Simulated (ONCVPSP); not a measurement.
# Pseudopotential generation for phosphorus: ONCV, PBEsol

Task: generate the file, and judge it by its errors in other configurations, its logarithmic derivatives, its ghosts and its cutoff.

Method: ONCVPSP 4.0.1.1 (patched build), PBEsol, scalar-relativistic.

**1. Settings**

Typed settings, in words:

```
element                 : phosphorus (P, Z = 15)
type                    : optimised norm-conserving Vanderbilt (ONCV)
frozen core             : [Ne]
valence charge          : 5
reference configuration : 3s2 3p3
partial waves           : 3s: rc 1.35 bohr, ncon 5, nbas 9, qcut 5.4 1/bohr, 2 projectors, debl 2.5 Ha; 3p: rc 1.45 bohr, ncon 4, nbas 8, qcut 6.9 1/bohr, 2 projectors, debl 2.2 Ha; d scattering state at 0.11 Ha: rc 1.45 bohr, ncon 4, nbas 8, qcut 7.2 1/bohr, 2 projectors, debl 1.8 Ha
local potential         : polynomial inside 0.90 bohr (lpopt 2, dvloc0 0 Ha)
core correction         : Teter function, fcfact 5.75, rcfact 1.25
```

An earlier all-electron run gives the scale for the radii.

All-electron outer shells of the reference configuration (PBEsol, scalar-relativistic, ld1.x):

```csv
shell,level (eV),outermost node (bohr),outermost maximum (bohr)
2s,-173.57,0.14,0.42
2p,-124.33,–,0.36
3s,-13.92,0.66,1.58
3p,-5.48,0.64,1.83
```

**2. Generating the potential**

P.dat reads:

```
# ATOM AND REFERENCE CONFIGURATION
# atsym  z   nc   nv     iexc    psfile
  P 15.00    3    2  -116133      upf
#
#   n    l    f
    1    0    2.00
    2    0    2.00
    2    1    6.00
    3    0    2.00
    3    1    3.00
#
# PSEUDOPOTENTIAL AND OPTIMIZATION
# lmax
    2
#
#   l,   rc,      ep,       ncon, nbas, qcut
    0    1.35    0.00    5    9    5.40
    1    1.45    0.00    4    8    6.90
    2    1.45    0.11    4    8    7.20
#
# LOCAL POTENTIAL
# lloc, lpopt,  rc(5),   dvloc0
    4    2    0.90    0.00
#
# VANDERBILT-KLEINMAN-BYLANDER PROJECTORs
# l, nproj, debl
    0    2    2.50
    1    2    2.20
    2    2    1.80
#
# MODEL CORE CHARGE
# icmod, fcfact, rcfact
    3    5.75    1.25
#
# LOG DERIVATIVE ANALYSIS
# epsh1, epsh2, depsh
   -2.00    5.00    0.02
#
# OUTPUT GRID
# rlmax, drl
    6.00    0.01
#
# TEST CONFIGURATIONS
# ncnf
    4
# nvcnf
#   n    l    f
    2
    3    0    2.00
    3    1    2.00
#
    2
    3    0    2.00
    3    1    1.00
#
    2
    3    0    2.00
    3    1    0.00
#
    2
    3    0    0.00
    3    1    5.00
#
```

On the command line:

```sh
oncvpsp.x < P.dat > P.out
```

The output, P.out (without the consistency checks and plot data):

```text
ONCVPSP  (Optimized Norm-Conservinng Vanderbilt PSeudopotential)
scalar-relativistic version 4.0.1.1, modified

#   n    l    f        energy (Ha)
    1    0    2.00    -7.6448628E+01
    2    0    2.00    -6.3785399E+00
    2    1    6.00    -4.5690766E+00
    3    0    2.00    -5.1144803E-01
    3    1    3.00    -2.0137692E-01

Reference configufation results
  iterations    25
  all-electron total energy (Ha)   -3.41313405D+02

Begin loop to  construct optimized pseudo wave functions
and semi-local pseudopoentials for all angular momenta

   Wellstate for l =  0  n =  5
     eigenvalue =   1.9886
     asymptotic potential =   2.4886
     half-point radius =  3.7223

Calculating optimized projector #   1

 for l=   0

    Fraction of norm inside rc  0.229260
    Optimizing pswf for qcut=   5.41 a_B^-1,  ecut=  14.65 Ha
    Residual kinetic energy error=  1.71D-03 Ha

    Energy error per electron        Cutoff
         Ha          eV             Ha
         0.01000     0.27211        6.66
         0.00100     0.02721       35.79
         0.00010     0.00272      115.19
         0.00001     0.00027      131.68

Calculating optimized projector #   2

 for l=   0

    Fraction of norm inside rc  0.086667
    Optimizing pswf for qcut=   5.41 a_B^-1,  ecut=  14.65 Ha
    Residual kinetic energy error=  5.78D-03 Ha

    Energy error per electron        Cutoff
         Ha          eV             Ha
         0.01000     0.27211       12.84
         0.00100     0.02721       23.01
         0.00010     0.00272      141.98
         0.00001     0.00027      166.05

   Wellstate for l =  1  n =  5
     eigenvalue =   1.9986
     asymptotic potential =   2.4986
     half-point radius =  3.9601

Calculating optimized projector #   1

 for l=   1

    Fraction of norm inside rc  0.172324
    Optimizing pswf for qcut=   6.91 a_B^-1,  ecut=  23.87 Ha
    Residual kinetic energy error=  3.21D-05 Ha

    Energy error per electron        Cutoff
         Ha          eV             Ha
         0.01000     0.27211        2.99
         0.00100     0.02721        4.44
         0.00010     0.00272       16.94
         0.00001     0.00027       76.16

Calculating optimized projector #   2

 for l=   1

    Fraction of norm inside rc  0.105009
    Optimizing pswf for qcut=   6.91 a_B^-1,  ecut=  23.87 Ha
    Residual kinetic energy error=  3.07D-03 Ha

    Energy error per electron        Cutoff
         Ha          eV             Ha
         0.01000     0.27211        5.78
         0.00100     0.02721       54.95
         0.00010     0.00272      124.04
         0.00001     0.00027      144.25

   Wellstate for l =  2  n =  3
     eigenvalue =   0.1100
     asymptotic potential =   0.6100
     half-point radius = 11.8277

   Wellstate for l =  2  n =  4
     eigenvalue =   1.9100
     asymptotic potential =   2.4100
     half-point radius =  2.8945

Calculating optimized projector #   1

 for l=   2

    Fraction of norm inside rc  0.022748
    Optimizing pswf for qcut=   7.20 a_B^-1,  ecut=  25.90 Ha
    Residual kinetic energy error=  1.71D-05 Ha

    Energy error per electron        Cutoff
         Ha          eV             Ha
         0.01000     0.27211        5.78
         0.00100     0.02721       13.92
         0.00010     0.00272       21.05
         0.00001     0.00027       30.59

Calculating optimized projector #   2

 for l=   2

    Fraction of norm inside rc  0.261660
    Optimizing pswf for qcut=   7.20 a_B^-1,  ecut=  25.90 Ha
    Residual kinetic energy error=  1.48D-03 Ha

    Energy error per electron        Cutoff
         Ha          eV             Ha
         0.01000     0.27211       20.38
         0.00100     0.02721       27.04
         0.00010     0.00272       49.33
         0.00001     0.00027      111.54

Construct Vanderbilt / Kleinmman-Bylander projectors

B matrix Hermiticity error, ll=   0
   1   2   -1.1773E-04

  Orthonormal projector coefficients -1.3361E+01  4.4143E+00

B matrix Hermiticity error, ll=   1
   1   2   -8.1974E-05

  Orthonormal projector coefficients  9.1700E+00  1.9110E+00

B matrix Hermiticity error, ll=   2
   1   2    2.3222E-05

  Orthonormal projector coefficients -4.1338E+00 -1.1187E+00

Model core correction analysis
  based on d2Exc/dn_idn_j

d2excae - all-electron derivatives

   -3.594045D-02   -2.851755D-02
   -2.851907D-02   -2.687498D-02

d2excps - pseudofunction derivatives with no core correction

   -3.858143D-02   -3.019096D-02
   -3.019317D-02   -2.785680D-02

rms 2nd derivative error    1.839950E-03

rmatch, rhocmatch    1.0471    1.1587

Teter function model core charge with specified parameters

d2excps - pseudofunction derivatives with core correction

   -3.554581D-02   -2.845658D-02
   -2.845841D-02   -2.688396D-02

rms 2nd derivative error    2.019974E-04

Pseudoatom total energy   -6.420759

Diagnostic tests using Vanderbilt-Kleinman-Bylander pseudopotentials
  1 or more projectors used as specified by nproj input data

   l    rcore       rmatch      e in        delta e   norm test  slope test

   0   1.3542428   1.3953606  -0.5114480  -0.0000011   1.0000484   1.0000318
run_diag: lschvkbbe ERROR   2   1   0  60  1.98855198E+00  1.73969678E+00
   0   1.3542428   1.3953606   1.9885520  -0.2488552   0.1049606   0.1310641

   1   1.4550312   1.4992091  -0.2013769   0.0000029   1.0000267   1.0000181
   1   1.4550312   1.4992091   1.9986231   0.0000114   1.0001802   1.0001802

   2   1.4550312   1.4992091   0.1100000   0.0000111   1.0000505   1.0000505
   2   1.4550312   1.4992091   1.9100000   0.0000103   1.0001387   1.0001387

 Testing for bound ghosts
   n   l    E NL Schr. Eq   E Basis Diag.   E Cutoff

       0                       -5.305153    188.80  WARNING - GHOST(-)
   1   0       -0.511449       -0.489107    188.80

   2   1       -0.201374       -0.159557    141.77

 Testing for highly-localized positive-energy ghosts
       l    <radius>/rc     E Basis Diag.   E Cutoff

Test configuration 0

   n   l     f        eae           eps        diff
   1   0  2.0000  -76.44862841
   2   0  2.0000   -6.37853986
   2   1  6.0000   -4.56907659
   3   0  2.0000   -0.51144803   -0.51144917   -1.14D-06
   3   1  3.0000   -0.20137692   -0.20137406    2.87D-06

    Total energies and differences
      AE_ref= -3.41313405D+02  AE_tst= -3.41313405D+02  dif=  0.00D+00
      PS_ref= -6.42075915D+00  PS_tst= -6.42075915D+00  dif= -4.44D-15
      PSP excitation error=  4.44D-15

Test configuration 1

   n   l     f        eae           eps        diff
   1   0  2.0000  -76.84685028
   2   0  2.0000   -6.76886262
   2   1  6.0000   -4.96014388
   3   0  2.0000   -0.85361955   -0.85353340    8.61D-05
   3   1  2.0000   -0.52112793   -0.52101307    1.15D-04

    Total energies and differences
      AE_ref= -3.41313405D+02  AE_tst= -3.40957002D+02  dif=  3.56D-01
      PS_ref= -6.42075915D+00  PS_tst= -6.06437684D+00  dif=  3.56D-01
      PSP excitation error=  2.10D-05

Test configuration 2

   n   l     f        eae           eps        diff
   1   0  2.0000  -77.33751556
   2   0  2.0000   -7.24264896
   2   1  6.0000   -5.43541786
   3   0  2.0000   -1.24568710   -1.24530680    3.80D-04
   3   1  1.0000   -0.89082118   -0.89029881    5.22D-04

    Total energies and differences
      AE_ref= -3.41313405D+02  AE_tst= -3.40254658D+02  dif=  1.06D+00
      PS_ref= -6.42075915D+00  PS_tst= -5.36228097D+00  dif=  1.06D+00
      PSP excitation error=  2.69D-04

Test configuration 3

   n   l     f        eae           eps        diff
   1   0  2.0000  -77.91121725
   2   0  2.0000   -7.78884826
   2   1  6.0000   -5.98397377
   3   0  2.0000   -1.67407012   -1.67303403    1.04D-03

    Total energies and differences
      AE_ref= -3.41313405D+02  AE_tst= -3.39162989D+02  dif=  2.15D+00
      PS_ref= -6.42075915D+00  PS_tst= -4.27147488D+00  dif=  2.15D+00
      PSP excitation error=  1.13D-03

Test configuration 4

   n   l     f        eae           eps        diff
   1   0  2.0000  -76.56023844
   2   0  2.0000   -6.48789244
   2   1  6.0000   -4.67736994
   3   1  5.0000   -0.24118125   -0.24118320   -1.95D-06

    Total energies and differences
      AE_ref= -3.41313405D+02  AE_tst= -3.40683072D+02  dif=  6.30D-01
      PS_ref= -6.42075915D+00  PS_tst= -5.79014047D+00  dif=  6.31D-01
      PSP excitation error= -2.85D-04
```

Run time: 5.4 s. Hardware: 1 thread of Neoverse-N1, shared host.

All-electron and pseudo partial waves u(r) = r·R(r), from the program's wave files:

| r (bohr) | 3p AE | 3p PS |
| --- | --- | --- |
| 0.072 | -0.0829 | 0.0029 |
| 0.145 | -0.2013 | 0.0119 |
| 0.217 | -0.2754 | 0.0265 |
| 0.290 | -0.2974 | 0.0469 |
| 0.362 | -0.2761 | 0.0721 |
| 0.435 | -0.2238 | 0.1019 |
| 0.507 | -0.1533 | 0.1349 |
| 0.580 | -0.0714 | 0.1715 |
| 0.652 | 0.0132 | 0.2102 |
| 0.725 | 0.0986 | 0.2518 |
| 0.798 | 0.1805 | 0.2950 |
| 0.870 | 0.2560 | 0.3383 |
| 0.942 | 0.3254 | 0.3813 |
| 1.015 | 0.3888 | 0.4239 |
| 1.088 | 0.4454 | 0.4649 |
| 1.160 | 0.4943 | 0.5037 |
| 1.232 | 0.5367 | 0.5401 |
| 1.305 | 0.5731 | 0.5739 |
| 1.378 | 0.6033 | 0.6034 |
| 1.450 | 0.6274 | 0.6274 |
| 1.522 | 0.6463 | 0.6463 |
| 1.595 | 0.6607 | 0.6607 |
| 1.668 | 0.6706 | 0.6706 |
| 1.740 | 0.6766 | 0.6766 |
| 1.812 | 0.6792 | 0.6792 |
| 1.885 | 0.6787 | 0.6787 |

Densities times 4π (e/bohr³); a dash where the program caps the true core:

| r (bohr) | pseudo valence | true core | model core |
| --- | --- | --- | --- |
| 0.072 | 0.09029 | – | 6.599 |
| 0.217 | 0.1796 | – | 6.107 |
| 0.362 | 0.3073 | – | 5.222 |
| 0.507 | 0.4691 | – | 4.117 |
| 0.652 | 0.6816 | – | 2.98 |
| 0.798 | 0.8821 | – | 1.962 |
| 0.942 | 1.038 | 2.46 | 1.177 |
| 1.088 | 1.17 | 0.8656 | 0.6259 |
| 1.232 | 1.232 | 0.3107 | 0.2948 |
| 1.378 | 1.193 | 0.1104 | 0.1166 |
| 1.522 | 1.08 | 0.0401 | 0.0378 |
| 1.668 | 0.9301 | 0.01442 | 0.008641 |
| 1.812 | 0.7769 | 0.005298 | 0.001044 |

**3. Transferability, from the output's test configurations**

The tests as a table, with energies relative to 3s2 3p3.

```csv
valence configuration,charge,ΔE all-electron (eV),error AE − PS (meV)
3s2 3p2,+1,9.698,+0.6
3s2 3p1,+2,28.810,+7.3
3s2 3p0,+3,58.516,+31
3s0 3p5,0,17.152,-7.8
```

**4. Scattering by logarithmic derivatives**

Taken from the files of the generation run. The phase is arctan(r·R′/R) of the radial function R, unwrapped, with energies in Ha. A pole is an energy at which the radial function vanishes at the test radius. The pseudo phase is shifted by a multiple of π to meet the all-electron one at the reference energy. Levels narrower than the energy grid can be missing from the poles. The last column is the largest difference on the grid between −0.5 and +0.5 Ha.

```tsv
channel	radius (bohr)	reference (Ha)	poles AE	poles PS	window around the reference with phases within 0.05 rad (Ha)	largest difference near zero (rad)
s	1.37	-0.51	4.25	4.26	the whole range	0.000
p	1.47	-0.20	3.56	3.51	below 4.9	0.001
d	1.47	0.11	3.27	3.27	the whole range	0.000
```

Phases (rad) along the scan:

| E (Ha) | p AE | p PS | d AE | d PS |
| --- | --- | --- | --- | --- |
| -1.98 | 0.974 | 0.965 | 1.099 | 1.099 |
| -1.62 | 0.858 | 0.852 | 1.040 | 1.040 |
| -1.26 | 0.689 | 0.684 | 0.959 | 0.959 |
| -0.90 | 0.431 | 0.429 | 0.842 | 0.842 |
| -0.54 | 0.060 | 0.059 | 0.664 | 0.664 |
| -0.18 | -0.371 | -0.371 | 0.386 | 0.386 |
| 0.18 | -0.733 | -0.733 | -0.025 | -0.025 |
| 0.54 | -0.982 | -0.982 | -0.486 | -0.486 |
| 0.90 | -1.147 | -1.147 | -0.849 | -0.849 |
| 1.26 | -1.259 | -1.259 | -1.087 | -1.087 |
| 1.62 | -1.340 | -1.341 | -1.242 | -1.242 |
| 1.98 | -1.402 | -1.402 | -1.348 | -1.348 |
| 2.34 | -1.451 | -1.452 | -1.427 | -1.427 |
| 2.70 | -1.492 | -1.493 | -1.490 | -1.490 |
| 3.06 | -1.528 | -1.529 | -1.543 | -1.543 |
| 3.42 | -1.559 | -1.563 | -1.591 | -1.591 |
| 3.78 | -1.589 | -1.596 | -1.637 | -1.637 |
| 4.14 | -1.618 | -1.631 | -1.685 | -1.685 |
| 4.50 | -1.647 | -1.670 | -1.739 | -1.739 |
| 4.86 | -1.677 | -1.721 | -1.805 | -1.804 |

**5. Plane-wave cutoff and ghosts**

Read off the output, the cutoffs (Ha) at which the residual kinetic energy of the hardest occupied pseudo-wave falls to 1 and 0.1 mHa per electron: 36 Ha and 115 Ha.

The program's own ghost test: GHOST(-) flagged for s at -144.4 eV; no localised positive-energy state flagged.

Cutoff (Ha) at which the first wave of each channel reaches a given error (Ha per electron):

| error | s | p | d |
| --- | --- | --- | --- |
| 1.0e-02 | 6.7 | 3.0 | 5.8 |
| 3.2e-03 | 8.9 | 3.7 | 9.8 |
| 1.0e-03 | 35.8 | 4.4 | 13.9 |
| 3.2e-04 | 100.6 | 8.0 | 17.8 |
| 1.0e-04 | 115.2 | 16.9 | 21.1 |
| 3.2e-05 | 124.5 | 24.1 | 24.1 |
| 1.0e-05 | 131.7 | 76.2 | 30.6 |

**6. Results**

| quantity | value |
| --- | --- |
| cutoffs for 1 and 0.1 mHa per electron, occupied waves | 36 Ha and 115 Ha |
| bound ghosts | s at -144.36 eV |
| GHOST(+) flags | none at low energy |
| largest test error (AE − PS) | +31 meV, for 3s2 3p0 |
| largest phase difference near zero energy, channels read | 0.001 rad |
| rms error of d²Exc/dn², without and with the model core | 1.84 and 0.20 mHa |

What this shows: A bound ghost (s) makes it unfit for use: electrons can fall into a state that the atom doesn't have. By total energies transferability is fair: the largest error is 31 meV on 58.5 eV, for 3s2 3p0. That test lies far up in energy; among those under 40 eV, nearer to bonding, the largest error is 7.8 meV. It counts as hard, with 36 Ha needed at the looser tolerance. The tighter tolerance needs 115 Ha, and converged work needs a cutoff nearer that. At the looser tolerance the 3s wave is the slowest; 3p needs 4 Ha. Near zero energy the phases of the channels with partial waves agree within 0.001 rad.
